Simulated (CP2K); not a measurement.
# CH4AlBrCl− (SMILES Cl[CH2][AlH2-][Br]): a chain of runs

Wanted: a geometry optimisation (PM3), then a structure relaxation (PM3), then a geometry optimisation (PM3), then a geometry optimisation (PM3), then a structure relaxation (PM3), then a geometry optimisation (PM3) of CH4AlBrCl−. 

The results are computed with CP2K 2026.2.

3 further runs of the same task are left out: 3 set aside as unsound or not needed.

## (1) The structure to begin with

CH4AlBrCl− has 8 atoms, charge -1, and is taken as a singlet. As SMILES, `Cl[CH2][AlH2-][Br]`. 

Bond lengths: Cl1–C2 1.809 Å, C2–Al3 2.056 Å, Al3–Br4 2.313 Å, C2–H5 1.097 Å, C2–H6 1.097 Å, Al3–H7 1.585 Å, Al3–H8 1.586 Å. Some angles: Cl1–C2–Al3 83.5°, C2–Al3–Br4 109.2°, Cl1–C2–H5 104.9°, Cl1–C2–H6 104.8°, Al3–C2–H5 124.4°, Al3–C2–H6 124.6°, C2–Al3–H7 109.6°, C2–Al3–H8 109.7°, Br4–Al3–H7 106.3°, Br4–Al3–H8 106.1°.

## (2) A structure relaxation at PM3 (held atoms (5, 2), held value 1.097 angstrom, restraint k 0.5 a.u.) (run 1)

mol.inp

```
&GLOBAL
  PROJECT mol
  RUN_TYPE GEO_OPT
  PRINT_LEVEL LOW
&END GLOBAL

&FORCE_EVAL
  METHOD QS
  &DFT
    CHARGE -1
    ! Quickstep
    &QS
      METHOD PM3
      EPS_DEFAULT 1.0E-10
      &SE
        &COULOMB
          CUTOFF [angstrom] 50
          RC_RANGE [angstrom] 0
        &END COULOMB
        &EXCHANGE
          CUTOFF [angstrom] 50
          RC_RANGE [angstrom] 0
        &END EXCHANGE
      &END SE
    &END QS
    &POISSON
      PERIODIC NONE
      POISSON_SOLVER ANALYTIC
    &END POISSON
    &SCF
      SCF_GUESS ATOMIC
      EPS_SCF 1.0E-06
      MAX_SCF 100
      ADDED_MOS 8
      &DIAGONALIZATION
        ALGORITHM STANDARD
      &END DIAGONALIZATION
      &MIXING
        METHOD DIRECT_P_MIXING
        ALPHA 0.4
      &END MIXING
    &END SCF
    ! extra output
    &PRINT
      &MOMENTS
        PERIODIC F
        REFERENCE COM
        MAX_MOMENT 1
      &END MOMENTS
      &MULLIKEN OFF
      &END MULLIKEN
      &HIRSHFELD OFF
      &END HIRSHFELD
    &END PRINT
  &END DFT
  ! structure
  &SUBSYS
    &CELL
      ABC 12.5 13.6 14.4
      PERIODIC NONE
    &END CELL
    &COORD
      SCALED T
      Cl   0.52902080   0.52146029   0.65194444
      C    0.47720160   0.57548824   0.54634306
      Al   0.48025200   0.43279632   0.49920278
      Br   0.41779200   0.42829191   0.34805556
      H    0.40446496   0.61451213   0.56775646
      H    0.53574160   0.63213603   0.52739375
      H    0.60010560   0.39482647   0.49566597
      H    0.39989440   0.36786397   0.55836111
    &END COORD
    &COLVAR
      &DISTANCE
        ATOMS 5 2
      &END DISTANCE
    &END COLVAR
  &END SUBSYS
&END FORCE_EVAL

&MOTION
  &GEO_OPT
    OPTIMIZER LBFGS
    MAX_ITER 100
    MAX_FORCE 0.001
    RMS_FORCE 6.7E-04
  &END GEO_OPT
  &CONSTRAINT
    &COLLECTIVE
      COLVAR 1
      INTERMOLECULAR T
      TARGET [angstrom] 1.0970
      &RESTRAINT
        K 0.5
      &END RESTRAINT
    &END COLLECTIVE
  &END CONSTRAINT
  ! extra output
  &PRINT
    &TRAJECTORY
      &EACH
        GEO_OPT 1
      &END EACH
    &END TRAJECTORY
    &FORCES ON
      &EACH
        GEO_OPT 1
      &END EACH
    &END FORCES
    &RESTART OFF
    &END RESTART
    &RESTART_HISTORY OFF
    &END RESTART_HISTORY
  &END PRINT
&END MOTION
```

On the command line:

```
$ OMP_NUM_THREADS=1 cp2k.psmp -i mol.inp -o mol.out
```

Standard output:

```text
CP2K| version string:                                       CP2K version 2026.2
[...]
 GLOBAL| Method name                                                        CP2K
[...]
 GLOBAL| Run type                                                        GEO_OPT
[...]
                             - Atoms:                                          8
[...]
                             - Spherical basis functions:                     20
[...]
 Number of electrons:                                                         26
[...]
     1 P_Mix/Diag. 0.40E+00    0.0     0.69943431       -29.7112648739 -2.97E+01
[...]
  *** SCF run converged in    21 steps ***
[...]
 ENERGY| Total FORCE_EVAL ( QS ) energy [hartree]            -33.217846643296333
[...]
 OPT| Step number                                                              1
[...]
 OPT| Total energy [hartree]                                      -33.2237090583
[...]
 OPT| Step number                                                             19
[...]
 OPT| Total energy [hartree]                                      -33.2301509357
[...]
     1 P_Mix/Diag. 0.40E+00    0.0     0.00000028       -33.2301576311 -3.32E+01
  *** SCF run converged in     1 steps ***
  Core-core repulsion energy [eV]:                           1182.30193193691207
  Core Hamiltonian energy [eV]:                             -1455.11830487295811
  Two-electron integral energy [eV]:                        -1262.84440395673801
  Electronic energy [eV]:                                   -2086.54050685132734
  Total energy [eV]:                                         -904.23857491441493
  Atomic reference energy [eV]:                               900.43441941729952
  Heat of formation [kcal/mol]:                               -87.72591675171955
[...]
 ENERGY| Total FORCE_EVAL ( QS ) energy [hartree]            -33.230151416749187
[...]
```

It took 1.2 s on 1 thread of Intel Xeon 6975P-C (Granite Rapids), shared host; peak memory 0.19 GiB.

The path in brief:

```csv
step,energy from the first frame kept (eV)
1,0.0000
2,-0.0237
3,-0.0913
4,-0.1282
5,-0.1413
6,-0.1526
7,-0.1613
8,-0.1657
9,-0.1668
10,-0.1683
11,-0.1686
12,-0.1689
13,-0.1702
14,-0.1720
15,-0.1742
16,-0.1747
17,-0.1750
18,-0.1752
19,-0.1753
20,-0.1753
21,-0.1753
```

After the run. Bond lengths: Cl1–C2 1.782 Å, C2–Al3 1.893 Å, Al3–Br4 2.403 Å, C2–H5 1.095 Å, C2–H6 1.089 Å, Al3–H7 1.560 Å, Al3–H8 1.560 Å. Some angles: Cl1–C2–Al3 88.6°, C2–Al3–Br4 112.1°, Cl1–C2–H5 110.0°, Cl1–C2–H6 110.1°, Al3–C2–H5 118.3°, Al3–C2–H6 118.4°, C2–Al3–H7 117.0°, C2–Al3–H8 117.1°, Br4–Al3–H7 103.4°, Br4–Al3–H8 103.4°.

## (3) A structure relaxation at PM3 (held atoms (5, 2), held value 1.3712 angstrom, restraint k 0.5 a.u.) (run 2)

calc.inp

```
&GLOBAL
  PROJECT_NAME calc
  RUN_TYPE GEO_OPT
  PRINT_LEVEL LOW
&END GLOBAL

&FORCE_EVAL
  METHOD Quickstep
  &DFT
    CHARGE -1
    &QS
      METHOD PM3
      EPS_DEFAULT 1.0E-10
      &SE
        &COULOMB
          CUTOFF [angstrom] 50
          RC_RANGE [angstrom] 0
        &END COULOMB
        &EXCHANGE
          CUTOFF [angstrom] 50
          RC_RANGE [angstrom] 0
        &END EXCHANGE
      &END SE
    &END QS
    &POISSON
      PERIODIC NONE
      POISSON_SOLVER ANALYTIC
    &END POISSON
    &SCF
      SCF_GUESS ATOMIC
      EPS_SCF 1.0E-06
      MAX_SCF 100
      ADDED_MOS 8
      &DIAGONALIZATION
        ALGORITHM STANDARD
      &END DIAGONALIZATION
      &MIXING
        METHOD DIRECT_P_MIXING
        ALPHA 0.4
      &END MIXING
    &END SCF
    &PRINT
      &MOMENTS
        PERIODIC F
        REFERENCE COM
        MAX_MOMENT 1
      &END MOMENTS
      &MULLIKEN OFF
      &END MULLIKEN
      &HIRSHFELD OFF
      &END HIRSHFELD
    &END PRINT
  &END DFT
  &SUBSYS
    &CELL
      ABC 12.7 13.6 14.4
      PERIODIC NONE
    &END CELL
    &COORD
      SCALED T
      Cl   0.53526173   0.52146029   0.65194444
      C    0.48425858   0.57548824   0.54634306
      Al   0.48726094   0.43279632   0.49920278
      Br   0.42578457   0.42829191   0.34805556
      H    0.39477291   0.62426632   0.57310882
      H    0.54187669   0.63213603   0.52739375
      H    0.60522709   0.39482647   0.49566597
      H    0.40816882   0.36786397   0.55836111
    &END COORD
    &COLVAR
      &DISTANCE
        ATOMS 5 2
      &END DISTANCE
    &END COLVAR
  &END SUBSYS
&END FORCE_EVAL

&MOTION
  &GEO_OPT
    OPTIMIZER LBFGS
    MAX_ITER 100
    MAX_FORCE 0.001
    RMS_FORCE 6.7E-04
  &END GEO_OPT
  &CONSTRAINT
    &COLLECTIVE
      COLVAR 1
      INTERMOLECULAR T
      TARGET [angstrom] 1.3712
      &RESTRAINT
        K 0.5
      &END RESTRAINT
    &END COLLECTIVE
  &END CONSTRAINT
  &PRINT
    &TRAJECTORY
      &EACH
        GEO_OPT 1
      &END EACH
    &END TRAJECTORY
    &FORCES ON
      &EACH
        GEO_OPT 1
      &END EACH
    &END FORCES
    &RESTART OFF
    &END RESTART
    &RESTART_HISTORY OFF
    &END RESTART_HISTORY
  &END PRINT
&END MOTION
```

On the command line:

```
$ OMP_NUM_THREADS=1 cp2k.psmp -i calc.inp -o calc.out
```

Standard output:

```text
CP2K| version string:                                       CP2K version 2026.2
[...]
 GLOBAL| Method name                                                        CP2K
[...]
 GLOBAL| Run type                                                        GEO_OPT
[...]
                             - Atoms:                                          8
[...]
                             - Spherical basis functions:                     20
[...]
 Number of electrons:                                                         26
[...]
     1 P_Mix/Diag. 0.40E+00    0.0     0.70747126       -29.7810339589 -2.98E+01
[...]
  *** SCF run converged in    20 steps ***
[...]
 ENERGY| Total FORCE_EVAL ( QS ) energy [hartree]            -33.187323940682163
[...]
 OPT| Step number                                                              1
[...]
 OPT| Total energy [hartree]                                      -33.1914453722
[...]
 OPT| Step number                                                             21
[...]
 OPT| Total energy [hartree]                                      -33.2037400783
[...]
     1 P_Mix/Diag. 0.40E+00    0.0     0.00000020       -33.2070797677 -3.32E+01
  *** SCF run converged in     1 steps ***
  Core-core repulsion energy [eV]:                           1177.34539583523792
  Core Hamiltonian energy [eV]:                             -1453.30394655589589
  Two-electron integral energy [eV]:                        -1255.30408718575677
  Electronic energy [eV]:                                   -2080.95599014877416
  Total energy [eV]:                                         -903.61059431353658
  Atomic reference energy [eV]:                               900.43441941729952
  Heat of formation [kcal/mol]:                               -73.24433892028644
[...]
 ENERGY| Total FORCE_EVAL ( QS ) energy [hartree]            -33.203740744872107
[...]
```

It took 1.2 s on 1 thread of Intel Xeon 6975P-C (Granite Rapids), shared host; peak memory 0.19 GiB.

Steps, from the record of the run:

```csv
step,energy from the first frame kept (eV)
1,0.0000
2,-0.0321
3,-0.2082
4,-0.2611
5,-0.2984
6,-0.3085
7,-0.3177
8,-0.3191
9,-0.3226
10,-0.3237
11,-0.3257
12,-0.3279
13,-0.3296
14,-0.3316
15,-0.3323
16,-0.3328
17,-0.3331
18,-0.3339
19,-0.3343
20,-0.3344
21,-0.3346
22,-0.3346
23,-0.3346
```

After the run. Bond lengths: Cl1–C2 1.757 Å, C2–Al3 1.869 Å, Al3–Br4 2.402 Å, C2–H6 1.084 Å, Al3–H7 1.561 Å, Al3–H8 1.561 Å. Angles: Cl1–C2–Al3 90.4°, C2–Al3–Br4 112.2°, Cl1–C2–H6 112.2°, Al3–C2–H6 123.3°, C2–Al3–H7 117.2°, C2–Al3–H8 116.4°, Br4–Al3–H7 103.8°, Br4–Al3–H8 103.3°, H7–Al3–H8 102.2°. A long bond or contact: C2–H5 1.328 Å.

## (4) A structure relaxation at PM3 (held atoms (5, 2), held value 1.6455 angstrom, restraint k 0.5 a.u.) (run 3)

gas.inp

```
&GLOBAL
   PROJECT gas
   RUN_TYPE GEO_OPT
   PRINT_LEVEL LOW
&END GLOBAL

&FORCE_EVAL
   METHOD Quickstep
   &DFT
      CHARGE -1
      &QS
         METHOD PM3
         EPS_DEFAULT 1.0E-10
         &SE
            &COULOMB
               CUTOFF [angstrom] 50
               RC_RANGE [angstrom] 0
            &END COULOMB
            &EXCHANGE
               CUTOFF [angstrom] 50
               RC_RANGE [angstrom] 0
            &END EXCHANGE
         &END SE
      &END QS
      &POISSON
         PERIODIC NONE
         POISSON_SOLVER ANALYTIC
      &END POISSON
      &SCF
         SCF_GUESS ATOMIC
         EPS_SCF 1.0E-06
         MAX_SCF 100
         ADDED_MOS 8
         &DIAGONALIZATION
            ALGORITHM STANDARD
         &END DIAGONALIZATION
         &MIXING
            METHOD DIRECT_P_MIXING
            ALPHA 0.4
         &END MIXING
      &END SCF
      &PRINT
         &MOMENTS
            PERIODIC F
            REFERENCE COM
            MAX_MOMENT 1
         &END MOMENTS
         &MULLIKEN OFF
         &END MULLIKEN
         &HIRSHFELD OFF
         &END HIRSHFELD
      &END PRINT
   &END DFT
   &SUBSYS
      &CELL
         ABC 12.9 13.6 14.4
         PERIODIC NONE
      &END CELL
      &COORD
         SCALED T
         Cl   0.54352682   0.52051629   0.65194444
         C    0.49331442   0.57454423   0.54634306
         Al   0.49627023   0.43185232   0.49920278
         Br   0.43574698   0.42734790   0.34805556
         H    0.38759256   0.63308004   0.57846312
         H    0.55003922   0.63119202   0.52739375
         H    0.61240744   0.39388246   0.49566597
         H    0.41840434   0.36691996   0.55836111
      &END COORD
      &COLVAR
         &DISTANCE
            ATOMS 5 2
         &END DISTANCE
      &END COLVAR
   &END SUBSYS
&END FORCE_EVAL

&MOTION
   &GEO_OPT
      OPTIMIZER LBFGS
      MAX_ITER 100
      MAX_FORCE 0.001
      RMS_FORCE 6.7E-04
   &END GEO_OPT
   &CONSTRAINT
      &COLLECTIVE
         COLVAR 1
         INTERMOLECULAR T
         TARGET [angstrom] 1.6455
         &RESTRAINT
            K 0.5
         &END RESTRAINT
      &END COLLECTIVE
   &END CONSTRAINT
   &PRINT
      &TRAJECTORY
         &EACH
            GEO_OPT 1
         &END EACH
      &END TRAJECTORY
      &FORCES ON
         &EACH
            GEO_OPT 1
         &END EACH
      &END FORCES
      &RESTART OFF
      &END RESTART
      &RESTART_HISTORY OFF
      &END RESTART_HISTORY
   &END PRINT
&END MOTION
```

On the command line:

```
$ OMP_NUM_THREADS=1 cp2k.psmp gas.inp > gas.out
```

Standard output:

```text
CP2K| version string:                                       CP2K version 2026.2
[...]
 GLOBAL| Method name                                                        CP2K
[...]
 GLOBAL| Run type                                                        GEO_OPT
[...]
                             - Atoms:                                          8
[...]
                             - Spherical basis functions:                     20
[...]
 Number of electrons:                                                         26
[...]
     1 P_Mix/Diag. 0.40E+00    0.0     0.69446763       -29.8203685187 -2.98E+01
[...]
  *** SCF run converged in    19 steps ***
[...]
 ENERGY| Total FORCE_EVAL ( QS ) energy [hartree]            -33.135265156310552
[...]
 OPT| Step number                                                              1
[...]
 OPT| Total energy [hartree]                                      -33.1412888764
[...]
 OPT| Step number                                                             29
[...]
 OPT| Total energy [hartree]                                      -33.1537055845
[...]
     1 P_Mix/Diag. 0.40E+00    0.0     0.00000033       -33.1596037904 -3.32E+01
  *** SCF run converged in     1 steps ***
  Core-core repulsion energy [eV]:                           1171.85713413832673
  Core Hamiltonian energy [eV]:                             -1450.84928684140414
  Two-electron integral energy [eV]:                        -1246.65310913656776
  Electronic energy [eV]:                                   -2074.17584140968802
  Total energy [eV]:                                         -902.31870727136118
  Atomic reference energy [eV]:                               900.43441941729952
  Heat of formation [kcal/mol]:                               -43.45271363040559
[...]
 ENERGY| Total FORCE_EVAL ( QS ) energy [hartree]            -33.153706456535964
[...]
```

Run time: 1.4 s. Hardware: 1 thread of Intel Xeon 6975P-C (Granite Rapids), shared host; peak memory 0.19 GiB.

Steps, from the record of the run:

```csv
step,energy from the first frame kept (eV)
1,0.0000
3,-0.1890
5,-0.2844
7,-0.3016
9,-0.3081
11,-0.3155
13,-0.3198
15,-0.3247
17,-0.3286
19,-0.3308
21,-0.3357
23,-0.3372
25,-0.3374
27,-0.3378
29,-0.3379
31,-0.3379
```

After the run. Bond lengths: Cl1–C2 1.735 Å, C2–Al3 1.855 Å, Al3–Br4 2.402 Å, C2–H6 1.083 Å, Al3–H7 1.562 Å, Al3–H8 1.561 Å. Angles: Cl1–C2–Al3 91.9°, C2–Al3–Br4 112.1°, Cl1–C2–H6 114.1°, Al3–C2–H6 127.1°, C2–Al3–H7 116.9°, C2–Al3–H8 116.8°, Br4–Al3–H7 103.9°, Br4–Al3–H8 103.9°, H7–Al3–H8 101.5°. A long bond or contact: C2–H5 1.588 Å.

## (5) A geometry optimisation at PM3 (held atoms (5, 2), held value 1.9197 angstrom, restraint k 0.5 a.u.) (run 4)

calc.inp

```
&GLOBAL
    PROJECT_NAME calc
    RUN_TYPE GEO_OPT
    PRINT_LEVEL LOW
&END GLOBAL

&FORCE_EVAL
    METHOD QS
    &DFT
        CHARGE -1
        &QS
            METHOD PM3
            EPS_DEFAULT 1.0E-10
            &SE
                &COULOMB
                    CUTOFF [angstrom] 50
                    RC_RANGE [angstrom] 0
                &END COULOMB
                &EXCHANGE
                    CUTOFF [angstrom] 50
                    RC_RANGE [angstrom] 0
                &END EXCHANGE
            &END SE
        &END QS
        &POISSON
            PERIODIC NONE
            POISSON_SOLVER ANALYTIC
        &END POISSON
        &SCF
            SCF_GUESS ATOMIC
            EPS_SCF 1.0E-06
            MAX_SCF 100
            ADDED_MOS 8
            &DIAGONALIZATION
                ALGORITHM STANDARD
            &END DIAGONALIZATION
            &MIXING
                METHOD DIRECT_P_MIXING
                ALPHA 0.4
            &END MIXING
        &END SCF
        # extra output
        &PRINT
            &MOMENTS
                PERIODIC F
                REFERENCE COM
                MAX_MOMENT 1
            &END MOMENTS
            &MULLIKEN OFF
            &END MULLIKEN
            &HIRSHFELD OFF
            &END HIRSHFELD
        &END PRINT
    &END DFT
    &SUBSYS
        # vacuum box
        &CELL
            ABC 13.1 13.8 14.4
            PERIODIC NONE
        &END CELL
        &COORD
            SCALED T
            Cl   0.55153634   0.51541254   0.65194444
            C    0.50209053   0.56865746   0.54634306
            Al   0.50500122   0.42803355   0.49920278
            Br   0.44540198   0.42359442   0.34805556
            H    0.38063466   0.63595775   0.58381549
            H    0.55794931   0.62448428   0.52739375
            H    0.61936534   0.39061399   0.49566597
            H    0.42832412   0.36404225   0.55836111
        &END COORD
        &COLVAR
            &DISTANCE
                ATOMS 5 2
            &END DISTANCE
        &END COLVAR
    &END SUBSYS
&END FORCE_EVAL

&MOTION
    &GEO_OPT
        OPTIMIZER LBFGS
        MAX_ITER 100
        MAX_FORCE 0.001
        RMS_FORCE 6.7E-04
    &END GEO_OPT
    &CONSTRAINT
        &COLLECTIVE
            COLVAR 1
            INTERMOLECULAR T
            TARGET [angstrom] 1.9197
            &RESTRAINT
                K 0.5
            &END RESTRAINT
        &END COLLECTIVE
    &END CONSTRAINT
    # extra output
    &PRINT
        &TRAJECTORY
            &EACH
                GEO_OPT 1
            &END EACH
        &END TRAJECTORY
        &FORCES ON
            &EACH
                GEO_OPT 1
            &END EACH
        &END FORCES
        &RESTART OFF
        &END RESTART
        &RESTART_HISTORY OFF
        &END RESTART_HISTORY
    &END PRINT
&END MOTION
```

On the command line:

```
$ OMP_NUM_THREADS=1 cp2k.psmp -i calc.inp > calc.out 2>&1
```

Standard output:

```text
CP2K| version string:                                       CP2K version 2026.2
[...]
 GLOBAL| Method name                                                        CP2K
[...]
 GLOBAL| Run type                                                        GEO_OPT
[...]
                             - Atoms:                                          8
[...]
                             - Spherical basis functions:                     20
[...]
 Number of electrons:                                                         26
[...]
     1 P_Mix/Diag. 0.40E+00    0.0     0.66858904       -29.8360346477 -2.98E+01
[...]
  *** SCF run converged in    19 steps ***
[...]
 ENERGY| Total FORCE_EVAL ( QS ) energy [hartree]            -33.077521590800160
[...]
 OPT| Step number                                                              1
[...]
 OPT| Total energy [hartree]                                      -33.0832738984
[...]
 OPT| Step number                                                             23
[...]
 OPT| Total energy [hartree]                                      -33.0959576190
[...]
     1 P_Mix/Diag. 0.40E+00    0.0     0.00000034       -33.1015485466 -3.31E+01
  *** SCF run converged in     1 steps ***
  Core-core repulsion energy [eV]:                           1162.08844872211466
  Core Hamiltonian energy [eV]:                             -1447.59398165683365
  Two-electron integral energy [eV]:                        -1230.46682162496222
  Electronic energy [eV]:                                   -2062.82739246931442
  Total energy [eV]:                                         -900.73894374720010
  Atomic reference energy [eV]:                               900.43441941729952
  Heat of formation [kcal/mol]:                                -7.02249843204033
[...]
 ENERGY| Total FORCE_EVAL ( QS ) energy [hartree]            -33.095958307982649
[...]
```

Wall time 1.2 s (1 thread of Intel Xeon 6975P-C (Granite Rapids), shared host); peak memory 0.19 GiB.

Steps, from the record of the run:

```csv
step,energy from the first frame kept (eV)
1,0.0000
2,-0.0396
3,-0.2421
4,-0.2963
5,-0.3238
6,-0.3264
7,-0.3310
8,-0.3329
9,-0.3356
10,-0.3373
11,-0.3384
12,-0.3394
13,-0.3405
14,-0.3412
15,-0.3415
16,-0.3419
17,-0.3425
18,-0.3434
19,-0.3440
20,-0.3446
21,-0.3447
22,-0.3451
23,-0.3451
24,-0.3452
25,-0.3452
```

After the run. Bond lengths: Cl1–C2 1.721 Å, C2–Al3 1.867 Å, Al3–Br4 2.399 Å, C2–H6 1.083 Å, Al3–H7 1.562 Å, Al3–H8 1.561 Å. Angles: Cl1–C2–Al3 92.0°, C2–Al3–Br4 113.5°, Cl1–C2–H6 114.6°, Al3–C2–H6 126.5°, C2–Al3–H7 115.1°, C2–Al3–H8 118.0°, Br4–Al3–H7 103.9°, Br4–Al3–H8 104.2°, H7–Al3–H8 100.4°. A long bond or contact: C2–H5 1.864 Å.

[end of part 1 of 2]
